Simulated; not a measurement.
# Mg16Si8O32 slab, Mg16Si8CO33 slab: relaxing the atoms and single point, part 3 of 3

Aim: for Mg16Si8O32 slab, Mg16Si8CO33 slab, 5 runs in a chain (relaxing the atoms and single point).

DFT PBE+D3(BJ), scalar-relativistic, plane waves, PAW, and further levels as typed in the inputs.

### 4 Single point: PBE

It takes the final geometry of step 3.

Input file input.yaml:

```yaml
crystal:
  lattice:
    - [9.512, 0.0, 0.0]
    - [0.0, 11.96, 0.0]
    - [0.0, 0.0, 21.5441564]
  atoms:
    - { symbol: Mg, position: [-0.0021094856, 0.0033548165, 0.4993073773] }
    - { symbol: Mg, position: [0.0002348493, 0.2488551148, 0.4985980594] }
    - { symbol: Mg, position: [0.2296988782, 0.3750065426, 0.5865941357] }
    - { symbol: Mg, position: [0.25425, 0.125, 0.3945385395] }
    - { symbol: Si, position: [0.2098915942, 0.1261209822, 0.5435163923] }
    - { symbol: Si, position: [0.2882277688, 0.3749996065, 0.4537904514] }
    - { symbol: O, position: [0.377459954, 0.1253121633, 0.536489625] }
    - { symbol: O, position: [0.1209564891, 0.3750009028, 0.4602485684] }
    - { symbol: O, position: [0.3706605528, 0.3749996286, 0.5234974273] }
    - { symbol: O, position: [0.1324920767, 0.1247886423, 0.4701826887] }
    - { symbol: O, position: [0.1380722226, 0.0169339766, 0.5762630367] }
    - { symbol: O, position: [0.36125, 0.26655, 0.4227279236] }
    - { symbol: O, position: [0.36125, 0.48345, 0.4227279236] }
    - { symbol: O, position: [0.1395623413, 0.2371010101, 0.5746721038] }
    - { symbol: Mg, position: [0.0002309408, 0.5011484897, 0.4985962614] }
    - { symbol: Mg, position: [-0.0021104132, 0.7466486245, 0.4993064934] }
    - { symbol: Mg, position: [0.2180948577, 0.8750029262, 0.5799550028] }
    - { symbol: Mg, position: [0.25425, 0.625, 0.3945385395] }
    - { symbol: Si, position: [0.2098853878, 0.6238818024, 0.5435145567] }
    - { symbol: Si, position: [0.2903728559, 0.8750004675, 0.4543678626] }
    - { symbol: O, position: [0.3774565341, 0.6246827694, 0.5364936162] }
    - { symbol: O, position: [0.1237980561, 0.8750012194, 0.4655763372] }
    - { symbol: O, position: [0.372940823, 0.8749993824, 0.5242886627] }
    - { symbol: O, position: [0.1324906208, 0.6252170887, 0.4701798495] }
    - { symbol: O, position: [0.1395409519, 0.5129058116, 0.5746660027] }
    - { symbol: O, position: [0.36125, 0.76655, 0.4227279236] }
    - { symbol: O, position: [0.36125, 0.98345, 0.4227279236] }
    - { symbol: O, position: [0.1380736766, 0.7330703229, 0.5762626353] }
    - { symbol: Mg, position: [0.4982857181, 0.0028028765, 0.49929664] }
    - { symbol: Mg, position: [0.4975165059, 0.2480302144, 0.4985688144] }
    - { symbol: Mg, position: [0.723184911, 0.3749986505, 0.5806912263] }
    - { symbol: Mg, position: [0.75425, 0.125, 0.3945385395] }
    - { symbol: Si, position: [0.7096576602, 0.1258194748, 0.5437439334] }
    - { symbol: Si, position: [0.7901662, 0.3749997292, 0.4540444437] }
    - { symbol: O, position: [0.8770520194, 0.1263223334, 0.536303084] }
    - { symbol: O, position: [0.6235209445, 0.3750005549, 0.4645918955] }
    - { symbol: O, position: [0.873555525, 0.3750012942, 0.5237307075] }
    - { symbol: O, position: [0.6322238306, 0.1253914231, 0.4704654711] }
    - { symbol: O, position: [0.6385518497, 0.0160916948, 0.5761210848] }
    - { symbol: O, position: [0.86125, 0.26655, 0.4227279236] }
    - { symbol: O, position: [0.86125, 0.48345, 0.4227279236] }
    - { symbol: O, position: [0.6375177556, 0.2352690616, 0.5763421373] }
    - { symbol: Mg, position: [0.4975156585, 0.5019679071, 0.4985647801] }
    - { symbol: Mg, position: [0.4982827679, 0.7471972242, 0.4992966081] }
    - { symbol: Mg, position: [0.7200956367, 0.8749996181, 0.5808978418] }
    - { symbol: Mg, position: [0.75425, 0.625, 0.3945385395] }
    - { symbol: Si, position: [0.709654039, 0.6241811393, 0.5437434635] }
    - { symbol: Si, position: [0.790247771, 0.8750001703, 0.4543267898] }
    - { symbol: O, position: [0.8770476572, 0.6236811454, 0.5363018363] }
    - { symbol: O, position: [0.6235401439, 0.8749986327, 0.4648358358] }
    - { symbol: O, position: [0.8728983475, 0.8750005958, 0.5242465138] }
    - { symbol: O, position: [0.6322202967, 0.6246083314, 0.4704658415] }
    - { symbol: O, position: [0.6375137506, 0.5147313384, 0.5763436267] }
    - { symbol: O, position: [0.86125, 0.76655, 0.4227279236] }
    - { symbol: O, position: [0.86125, 0.98345, 0.4227279236] }
    - { symbol: O, position: [0.63854763, 0.7339068616, 0.5761224843] }
    - { symbol: C, position: [0.3951665115, 0.3755373297, 0.6684049798] }
    - { symbol: O, position: [0.4848421266, 0.3759049424, 0.702757675] }
scf:
  occupations: { method: gaussian, width: 0.02 }
output:
  forces: true
hamiltonian:
  xc: pbe
kpoints:
  mp_grid: { grid: [2, 2, 1] }
efield:
  axis: 3
  dipole_correction: true
```

Launch:

```console
dft run input.yaml --threads 8 --pin off --max-ram 12288MiB --backend cpu --events-out ev --progress --plain --runs-dir out
```

Output (excerpt; [...] marks lines left out):

```text
Warning: RAYON_NUM_THREADS=8 ignored (pool sized by the plan → 8); use --threads N
[...]
Pseudopotentials: kind: paw
Pseudopotential: Mg, paw, valence charge 10, recommended cutoff 420 eV (normal), Mg.paw
Pseudopotential: Si, paw, valence charge 4, recommended cutoff 420 eV (normal), Si.paw
Pseudopotential: O, paw, valence charge 6, recommended cutoff 420 eV (normal), O.paw
Pseudopotential: C, paw, valence charge 4, recommended cutoff 420 eV (normal), C.paw
[...]
--- Forces (eV/Å), atoms counted from 1 ---
  atom   1  Mg     0.00134532    -0.00373041     0.00323157
  atom   2  Mg    -0.00040160     0.00136565     0.00093624
  atom   3  Mg    -0.00429478    -0.00013811     0.08193423
  atom   4  Mg     1.14201964     0.05144158     3.21130309
  atom   5  Si    -0.00738491    -0.00530805     0.04939745
  atom   6  Si     0.00047475    -0.00007225    -0.05590621
  atom   7  O      0.00242002    -0.00251354     0.01745195
  atom   8  O     -0.00313112     0.00006546    -0.01814030
[...]
--- Band table (eV) ---
[...]
```

Run time: 66 s. Hardware: 8 threads of Arm Neoverse N1, shared host; peak memory 9.7 GiB.

### 5 Single point: Mg16Si8O32 slab

It takes the final geometry of step 2.

Input file input.yaml:

```yaml
crystal:
  lattice:
    - [9.512, 0.0, 0.0]
    - [0.0, 11.96, 0.0]
    - [0.0, 0.0, 21.5441564]
  atoms:
    - { symbol: Mg, position: [-0.0016131678, 0.0023753215, 0.4988948473] }
    - { symbol: Mg, position: [-0.0016131678, 0.2476246785, 0.4988948473] }
    - { symbol: Mg, position: [0.2215624074, 0.375, 0.5816240097] }
    - { symbol: Mg, position: [0.25425, 0.125, 0.3945385395] }
    - { symbol: Si, position: [0.209812246, 0.125, 0.543435645] }
    - { symbol: Si, position: [0.2897470354, 0.375, 0.4541280605] }
    - { symbol: O, position: [0.3772122004, 0.125, 0.5361428419] }
    - { symbol: O, position: [0.1229103615, 0.375, 0.4638440999] }
    - { symbol: O, position: [0.3723860093, 0.375, 0.5240485736] }
    - { symbol: O, position: [0.1322576722, 0.125, 0.4701601008] }
    - { symbol: O, position: [0.1382911916, 0.0153223637, 0.5756710061] }
    - { symbol: O, position: [0.36125, 0.26655, 0.4227279236] }
    - { symbol: O, position: [0.36125, 0.48345, 0.4227279236] }
    - { symbol: O, position: [0.1382911916, 0.2346776363, 0.5756710061] }
    - { symbol: Mg, position: [-0.0016131678, 0.5023753215, 0.4988948473] }
    - { symbol: Mg, position: [-0.0016131678, 0.7476246785, 0.4988948473] }
    - { symbol: Mg, position: [0.2215624074, 0.875, 0.5816240097] }
    - { symbol: Mg, position: [0.25425, 0.625, 0.3945385395] }
    - { symbol: Si, position: [0.209812246, 0.625, 0.543435645] }
    - { symbol: Si, position: [0.2897470354, 0.875, 0.4541280605] }
    - { symbol: O, position: [0.3772122004, 0.625, 0.5361428419] }
    - { symbol: O, position: [0.1229103615, 0.875, 0.4638440999] }
    - { symbol: O, position: [0.3723860093, 0.875, 0.5240485736] }
    - { symbol: O, position: [0.1322576722, 0.625, 0.4701601008] }
    - { symbol: O, position: [0.1382911916, 0.5153223637, 0.5756710061] }
    - { symbol: O, position: [0.36125, 0.76655, 0.4227279236] }
    - { symbol: O, position: [0.36125, 0.98345, 0.4227279236] }
    - { symbol: O, position: [0.1382911916, 0.7346776363, 0.5756710061] }
    - { symbol: Mg, position: [0.4983868322, 0.0023753215, 0.4988948473] }
    - { symbol: Mg, position: [0.4983868322, 0.2476246785, 0.4988948473] }
    - { symbol: Mg, position: [0.7215624074, 0.375, 0.5816240097] }
    - { symbol: Mg, position: [0.75425, 0.125, 0.3945385395] }
    - { symbol: Si, position: [0.709812246, 0.125, 0.543435645] }
    - { symbol: Si, position: [0.7897470354, 0.375, 0.4541280605] }
    - { symbol: O, position: [0.8772122004, 0.125, 0.5361428419] }
    - { symbol: O, position: [0.6229103615, 0.375, 0.4638440999] }
    - { symbol: O, position: [0.8723860093, 0.375, 0.5240485736] }
    - { symbol: O, position: [0.6322576722, 0.125, 0.4701601008] }
    - { symbol: O, position: [0.6382911916, 0.0153223637, 0.5756710061] }
    - { symbol: O, position: [0.86125, 0.26655, 0.4227279236] }
    - { symbol: O, position: [0.86125, 0.48345, 0.4227279236] }
    - { symbol: O, position: [0.6382911916, 0.2346776363, 0.5756710061] }
    - { symbol: Mg, position: [0.4983868322, 0.5023753215, 0.4988948473] }
    - { symbol: Mg, position: [0.4983868322, 0.7476246785, 0.4988948473] }
    - { symbol: Mg, position: [0.7215624074, 0.875, 0.5816240097] }
    - { symbol: Mg, position: [0.75425, 0.625, 0.3945385395] }
    - { symbol: Si, position: [0.709812246, 0.625, 0.543435645] }
    - { symbol: Si, position: [0.7897470354, 0.875, 0.4541280605] }
    - { symbol: O, position: [0.8772122004, 0.625, 0.5361428419] }
    - { symbol: O, position: [0.6229103615, 0.875, 0.4638440999] }
    - { symbol: O, position: [0.8723860093, 0.875, 0.5240485736] }
    - { symbol: O, position: [0.6322576722, 0.625, 0.4701601008] }
    - { symbol: O, position: [0.6382911916, 0.5153223637, 0.5756710061] }
    - { symbol: O, position: [0.86125, 0.76655, 0.4227279236] }
    - { symbol: O, position: [0.86125, 0.98345, 0.4227279236] }
    - { symbol: O, position: [0.6382911916, 0.7346776363, 0.5756710061] }
scf:
  occupations: { method: gaussian, width: 0.02 }
output:
  forces: true
hamiltonian:
  xc: pbe
kpoints:
  mp_grid: { grid: [2, 2, 1] }
efield:
  axis: 3
  dipole_correction: true
```

Launch:

```console
dft run input.yaml --threads 8 --pin off --max-ram 12288MiB --backend cpu --events-out ev --progress --plain --runs-dir out
```

Output (excerpt; [...] marks lines left out):

```text
Warning: RAYON_NUM_THREADS=8 ignored (pool sized by the plan → 8); use --threads N
[...]
[... 5 set-up lines as earlier in the session ...]
[...]
Crystal: 56 atoms, lattice volume = 2450.939 Å³
[...]
--- Forces (eV/Å), atoms counted from 1 ---
  atom   1  Mg    -0.00108844    -0.00448372     0.00596729
  atom   2  Mg    -0.00108844     0.00448372     0.00596729
  atom   3  Mg    -0.00296531     0.00000000     0.08010618
  atom   4  Mg     1.14787257    -0.00000000     3.22477912
  atom   5  Si     0.00016772     0.00000000     0.06159842
  atom   6  Si     0.00198124     0.00000000    -0.04272767
  atom   7  O      0.00275990    -0.00000000     0.01782752
  atom   8  O     -0.00187741     0.00000000    -0.01745331
[...]
--- Band table (eV) ---
[...]
```

Run time: 55 s. Hardware: 8 threads of Arm Neoverse N1, shared host; peak memory 9.3 GiB.

### 6 Single point: Mg16Si8CO33 slab, r2SCAN+rVV10

It takes the final geometry of step 3.

Input file input.yaml:

```yaml
crystal:
  lattice:
    - [9.512, 0.0, 0.0]
    - [0.0, 11.96, 0.0]
    - [0.0, 0.0, 21.5441564]
  atoms:
    - { symbol: Mg, position: [-0.0021094856, 0.0033548165, 0.4993073773] }
    - { symbol: Mg, position: [0.0002348493, 0.2488551148, 0.4985980594] }
    - { symbol: Mg, position: [0.2296988782, 0.3750065426, 0.5865941357] }
    - { symbol: Mg, position: [0.25425, 0.125, 0.3945385395] }
    - { symbol: Si, position: [0.2098915942, 0.1261209822, 0.5435163923] }
    - { symbol: Si, position: [0.2882277688, 0.3749996065, 0.4537904514] }
    - { symbol: O, position: [0.377459954, 0.1253121633, 0.536489625] }
    - { symbol: O, position: [0.1209564891, 0.3750009028, 0.4602485684] }
    - { symbol: O, position: [0.3706605528, 0.3749996286, 0.5234974273] }
    - { symbol: O, position: [0.1324920767, 0.1247886423, 0.4701826887] }
    - { symbol: O, position: [0.1380722226, 0.0169339766, 0.5762630367] }
    - { symbol: O, position: [0.36125, 0.26655, 0.4227279236] }
    - { symbol: O, position: [0.36125, 0.48345, 0.4227279236] }
    - { symbol: O, position: [0.1395623413, 0.2371010101, 0.5746721038] }
    - { symbol: Mg, position: [0.0002309408, 0.5011484897, 0.4985962614] }
    - { symbol: Mg, position: [-0.0021104132, 0.7466486245, 0.4993064934] }
    - { symbol: Mg, position: [0.2180948577, 0.8750029262, 0.5799550028] }
    - { symbol: Mg, position: [0.25425, 0.625, 0.3945385395] }
    - { symbol: Si, position: [0.2098853878, 0.6238818024, 0.5435145567] }
    - { symbol: Si, position: [0.2903728559, 0.8750004675, 0.4543678626] }
    - { symbol: O, position: [0.3774565341, 0.6246827694, 0.5364936162] }
    - { symbol: O, position: [0.1237980561, 0.8750012194, 0.4655763372] }
    - { symbol: O, position: [0.372940823, 0.8749993824, 0.5242886627] }
    - { symbol: O, position: [0.1324906208, 0.6252170887, 0.4701798495] }
    - { symbol: O, position: [0.1395409519, 0.5129058116, 0.5746660027] }
    - { symbol: O, position: [0.36125, 0.76655, 0.4227279236] }
    - { symbol: O, position: [0.36125, 0.98345, 0.4227279236] }
    - { symbol: O, position: [0.1380736766, 0.7330703229, 0.5762626353] }
    - { symbol: Mg, position: [0.4982857181, 0.0028028765, 0.49929664] }
    - { symbol: Mg, position: [0.4975165059, 0.2480302144, 0.4985688144] }
    - { symbol: Mg, position: [0.723184911, 0.3749986505, 0.5806912263] }
    - { symbol: Mg, position: [0.75425, 0.125, 0.3945385395] }
    - { symbol: Si, position: [0.7096576602, 0.1258194748, 0.5437439334] }
    - { symbol: Si, position: [0.7901662, 0.3749997292, 0.4540444437] }
    - { symbol: O, position: [0.8770520194, 0.1263223334, 0.536303084] }
    - { symbol: O, position: [0.6235209445, 0.3750005549, 0.4645918955] }
    - { symbol: O, position: [0.873555525, 0.3750012942, 0.5237307075] }
    - { symbol: O, position: [0.6322238306, 0.1253914231, 0.4704654711] }
    - { symbol: O, position: [0.6385518497, 0.0160916948, 0.5761210848] }
    - { symbol: O, position: [0.86125, 0.26655, 0.4227279236] }
    - { symbol: O, position: [0.86125, 0.48345, 0.4227279236] }
    - { symbol: O, position: [0.6375177556, 0.2352690616, 0.5763421373] }
    - { symbol: Mg, position: [0.4975156585, 0.5019679071, 0.4985647801] }
    - { symbol: Mg, position: [0.4982827679, 0.7471972242, 0.4992966081] }
    - { symbol: Mg, position: [0.7200956367, 0.8749996181, 0.5808978418] }
    - { symbol: Mg, position: [0.75425, 0.625, 0.3945385395] }
    - { symbol: Si, position: [0.709654039, 0.6241811393, 0.5437434635] }
    - { symbol: Si, position: [0.790247771, 0.8750001703, 0.4543267898] }
    - { symbol: O, position: [0.8770476572, 0.6236811454, 0.5363018363] }
    - { symbol: O, position: [0.6235401439, 0.8749986327, 0.4648358358] }
    - { symbol: O, position: [0.8728983475, 0.8750005958, 0.5242465138] }
    - { symbol: O, position: [0.6322202967, 0.6246083314, 0.4704658415] }
    - { symbol: O, position: [0.6375137506, 0.5147313384, 0.5763436267] }
    - { symbol: O, position: [0.86125, 0.76655, 0.4227279236] }
    - { symbol: O, position: [0.86125, 0.98345, 0.4227279236] }
    - { symbol: O, position: [0.63854763, 0.7339068616, 0.5761224843] }
    - { symbol: C, position: [0.3951665115, 0.3755373297, 0.6684049798] }
    - { symbol: O, position: [0.4848421266, 0.3759049424, 0.702757675] }
scf:
  occupations: { method: gaussian, width: 0.02 }
output:
  forces: true
hamiltonian:
  xc: r2scan
  dispersion: rvv10
kpoints:
  mp_grid: { grid: [2, 2, 1] }
efield:
  axis: 3
  dipole_correction: true
```

Launch:

```console
dft run input.yaml --threads 8 --pin off --max-ram 12288MiB --backend cpu --events-out ev --progress --plain --runs-dir out
```

Output (excerpt; [...] marks lines left out):

```text
[...]
SCF converged after 9 iterations
Free energy (F): -54995.904129 eV
[...]
E sigma→0 (E₀):  -54995.904129 eV
Fermi energy:    -1.188320 eV
Dipole field:    D = -0.100989 V/Å  (p = -1.367866 e·Å, saw-weighted, corrected)
Work function:   Φ+ = 4.6603 eV   Φ− = 2.4846 eV
Levels:          The Fermi level and band energies are counted from a zero that moves with the ramp; work functions are not
[...]
--- Forces (eV/Å), atoms counted from 1 ---
  atom   1  Mg    -0.00799101    -0.01551147     0.02240003
  atom   2  Mg    -0.01724396     0.01929820     0.01716682
  atom   3  Mg    -0.03612260    -0.00008890    -0.08087174
  atom   4  Mg     1.20071648     0.05496476     3.54360729
  atom   5  Si    -0.12669875    -0.00334234     0.06127909
  atom   6  Si     0.21879866    -0.00008680     0.02322691
  atom   7  O     -0.35153340     0.00339294    -0.10001811
  atom   8  O      0.37754585     0.00005537     0.07059241
[...]
--- Band table (eV) ---
[...]
```

It took 4.6 min on 8 threads of Arm Neoverse N1, shared host; peak memory 9.8 GiB.

### 7 Summary of results

The summary covers parts 1 to 3.

```
step            system         level  energy (eV)  gap on the mesh (eV)     time
   2   Mg16Si8O32 slab    PBE+D3(BJ)   -54093.350                  1.76  5.6 min
   3  Mg16Si8CO33 slab    PBE+D3(BJ)   -54910.542                  1.77   17 min
   4  Mg16Si8CO33 slab           PBE   -54902.552                  1.76     66 s
   5   Mg16Si8O32 slab           PBE   -54085.536                  1.76     55 s
   6  Mg16Si8CO33 slab  r2SCAN+rVV10   -54995.904                  2.29  4.6 min
```

Totals of different systems or levels have different zeros; only balanced differences at one level mean anything.

What this shows: The rows set the runs side by side; convergence of the settings was not tested in this session.

The gaps are Kohn-Sham values of a semilocal functional, not quasiparticle or optical gaps. Such gaps usually fall short of the measured ones.
